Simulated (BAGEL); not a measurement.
# B2H4Cl2 (SMILES [BH2-]1[Cl+][BH2-][Cl+]1) at HF/3-21G (density fitting with qzvpp-jkfit)

Aim: the energy change on altering one bond length of B2H4Cl2 at HF/3-21G (density fitting with qzvpp-jkfit), from 2 runs. 

The results are computed with BAGEL 1.2.2.

2 further runs of the same task are left out: 2 that didn't finish. Runs told in other sessions of the task aren't counted.

**1. The molecule**

B2H4Cl2: 8 atoms, total charge 0, spin state singlet. SMILES: `[BH2-]1[Cl+][BH2-][Cl+]1`. The shape is that of a GFN2-xTB optimisation.

Bond lengths: B1–Cl2 1.891 Å, Cl2–B3 1.892 Å, B1–Cl4 1.891 Å, B3–Cl4 1.892 Å, B1–H5 1.178 Å, B1–H6 1.178 Å, B3–H7 1.178 Å, B3–H8 1.178 Å. Some angles: B1–Cl2–B3 86.0°, Cl2–B1–Cl4 94.0°, Cl2–B3–Cl4 94.0°, B1–Cl4–B3 86.0°, Cl2–B1–H5 110.7°, Cl2–B1–H6 110.7°, Cl4–B1–H5 110.8°, Cl4–B1–H6 110.7°, Cl2–B3–H7 110.7°, Cl2–B3–H8 110.7°.

**2. A single-point energy at HF/3-21G (density fitting with qzvpp-jkfit)**

File input.json:

```json
{ "bagel": [

{
  "title": "molecule",
  "basis": "3-21g",
  "df_basis": "qzvpp-jkfit",
  "angstrom": "true",
  "geometry": [
    { "atom": "B", "xyz": [      -0.350670,       1.158840,      -0.443780 ] },
    { "atom": "Cl", "xyz": [      -1.121800,      -0.030220,       0.808250 ] },
    { "atom": "B", "xyz": [       0.351220,      -1.159670,       0.443610 ] },
    { "atom": "Cl", "xyz": [       1.114490,       0.023940,      -0.819690 ] },
    { "atom": "H", "xyz": [      -1.043100,       1.274870,      -1.389840 ] },
    { "atom": "H", "xyz": [       0.012300,       2.145660,       0.087030 ] },
    { "atom": "H", "xyz": [       1.043490,      -1.259540,       1.391870 ] },
    { "atom": "H", "xyz": [      -0.005930,      -2.153880,      -0.077460 ] }
  ]
},

{ "title": "hf" },

{ "title": "print", "file": "orbitals.molden", "orbitals": "true" }

]}
```

The run is started by

```
$ BAGEL_NUM_THREADS=1 BAGEL input.json > input.out
```

The program printed:

```text
* using 1 threads per process

  ===============================================================
  ===============================================================

  *** Geometry ***

  { "atom" : "B", "xyz" : [     -0.662670,      2.189890,     -0.838623 ] },
  { "atom" : "Cl", "xyz" : [     -2.119895,     -0.057108,      1.527371 ] },
  { "atom" : "B", "xyz" : [      0.663710,     -2.191459,      0.838301 ] },
  { "atom" : "Cl", "xyz" : [      2.106081,      0.045240,     -1.548990 ] },
  { "atom" : "H", "xyz" : [     -1.971173,      2.409155,     -2.626417 ] },
  { "atom" : "H", "xyz" : [      0.023244,      4.054710,      0.164463 ] },
  { "atom" : "H", "xyz" : [      1.971910,     -2.380186,      2.630253 ] },
  { "atom" : "H", "xyz" : [     -0.011206,     -4.070243,     -0.146378 ] },

  Number of auxiliary basis functions:      478

  Since a DF basis is specified, we compute 2- and 3-index integrals:
    o Being stored without compression. Storage requirement is 0.010 GB

  Number of basis functions:       52
  Number of electrons      :       48

    * METHOD: MOLECULE                             0.40

  *** RHF ***

  === Nuclear Repulsion ===
   196.8636397515

      * DIIS with orbital gradients will be used.

  === RHF iteration (3-21g) ===
      0       -965.92923729          0.01028205           0.08
      1       -965.97111048          0.00323657           0.07
      2       -965.97435077          0.00080916           0.07
      3       -965.97470067          0.00012934           0.06
      4       -965.97471140          0.00002768           0.05
      5       -965.97471198          0.00000520           0.05
      6       -965.97471201          0.00000132           0.05
      7       -965.97471201          0.00000015           0.05
      8       -965.97471201          0.00000004           0.07
      9       -965.97471201          0.00000001           0.05
     10       -965.97471201          0.00000000           0.05
    * SCF iteration converged.

    * Permanent dipole moment:
           (   -0.001165,     0.002004,    -0.000722) a.u.

    * METHOD: HF                                   0.84

    * METHOD: PRINT                                0.01

  ===============================================================
```

It took 1.6 s on 1 thread of Intel Xeon Platinum 8259CL at 2.50GHz (Skylake/Cascade Lake), shared host; peak memory 0.085 GiB.

**3. The distorted shape, same level**

File input.json:

```json
{ "bagel" : [

{
  "title" : "molecule",
  "basis" : "3-21g",
  "df_basis" : "qzvpp-jkfit",
  "angstrom" : "true",
  "geometry" : [
    { "atom" : "B", "xyz" : [   -0.142969,    1.124036,   -0.160000 ] },
    { "atom" : "Cl", "xyz" : [   -0.914099,   -0.065024,    1.092030 ] },
    { "atom" : "B", "xyz" : [    0.558921,   -1.194474,    0.727390 ] },
    { "atom" : "Cl", "xyz" : [    1.322191,   -0.010864,   -0.535910 ] },
    { "atom" : "H", "xyz" : [   -1.043100,    1.274870,   -1.389840 ] },
    { "atom" : "H", "xyz" : [    0.220001,    2.110856,    0.370810 ] },
    { "atom" : "H", "xyz" : [    1.251191,   -1.294344,    1.675650 ] },
    { "atom" : "H", "xyz" : [    0.201771,   -2.188684,    0.206320 ] }
  ]
},
{
  "title" : "hf"
},
{
  "title" : "print",
  "file" : "orbitals.molden",
  "orbitals" : "true"
}

]}
```

The run is started by

```
$ BAGEL_NUM_THREADS=1 BAGEL input.json > input.out
```

The program printed:

```text
* using 1 threads per process

  ===============================================================
  ===============================================================

  *** Geometry ***

  { "atom" : "B", "xyz" : [     -0.270172,      2.124120,     -0.302356 ] },
  { "atom" : "Cl", "xyz" : [     -1.727397,     -0.122878,      2.063638 ] },
  { "atom" : "B", "xyz" : [      1.056208,     -2.257229,      1.374568 ] },
  { "atom" : "Cl", "xyz" : [      2.498579,     -0.020530,     -1.012723 ] },
  { "atom" : "H", "xyz" : [     -1.971173,      2.409155,     -2.626417 ] },
  { "atom" : "H", "xyz" : [      0.415742,      3.988940,      0.700729 ] },
  { "atom" : "H", "xyz" : [      2.364408,     -2.445956,      3.166520 ] },
  { "atom" : "H", "xyz" : [      0.381292,     -4.136013,      0.389888 ] },

  Number of auxiliary basis functions:      478

  Since a DF basis is specified, we compute 2- and 3-index integrals:
    o Being stored without compression. Storage requirement is 0.010 GB

  Number of basis functions:       52
  Number of electrons      :       48

    * METHOD: MOLECULE                             0.33

  *** RHF ***

  === Nuclear Repulsion ===
   195.5732751088

      * DIIS with orbital gradients will be used.

  === RHF iteration (3-21g) ===
      0       -965.88703813          0.01075536           0.05
      1       -965.93359288          0.00358484           0.05
      2       -965.93750299          0.00093323           0.05
      3       -965.93797320          0.00013917           0.05
      4       -965.93798656          0.00003116           0.05
      5       -965.93798729          0.00000564           0.05
      6       -965.93798733          0.00000151           0.05
      7       -965.93798733          0.00000023           0.05
      8       -965.93798733          0.00000007           0.06
      9       -965.93798733          0.00000002           0.05
     10       -965.93798733          0.00000000           0.06
    * SCF iteration converged.

    * Permanent dipole moment:
           (   -0.119063,     0.065614,    -0.160534) a.u.

    * METHOD: HF                                   0.69

    * METHOD: PRINT                                0.01

  ===============================================================
```

Run time: 1.4 s. Hardware: 1 thread of Intel Xeon Platinum 8259CL at 2.50GHz (Skylake/Cascade Lake), shared host; peak memory 0.084 GiB.

**4. Results**

Level: HF/3-21G (density fitting with qzvpp-jkfit).

| quantity | value |
| --- | --- |
| first shape: total energy | -965.97471 Eh |
| first shape: dipole moment | 0.01 D |
| first shape: HOMO energy | -11.84 eV |
| first shape: LUMO energy | 3.73 eV |
| first shape: HOMO–LUMO gap | 15.57 eV |
| distorted shape: total energy | -965.93799 Eh |
| distorted shape: dipole moment | 0.53 D |
| distorted shape: HOMO energy | -11.36 eV |
| distorted shape: LUMO energy | 3.65 eV |
| distorted shape: HOMO–LUMO gap | 15.01 eV |
| energy change with the B1–H5 bond stretched from 1.178 to 1.532 Å | 0.999 eV |

**Reading.** With the B1–H5 bond stretched from 1.178 to 1.532 Å the energy rises by 1.00 eV (23.0 kcal/mol). The first shape isn't relaxed at this level, so the change isn't measured from a minimum.
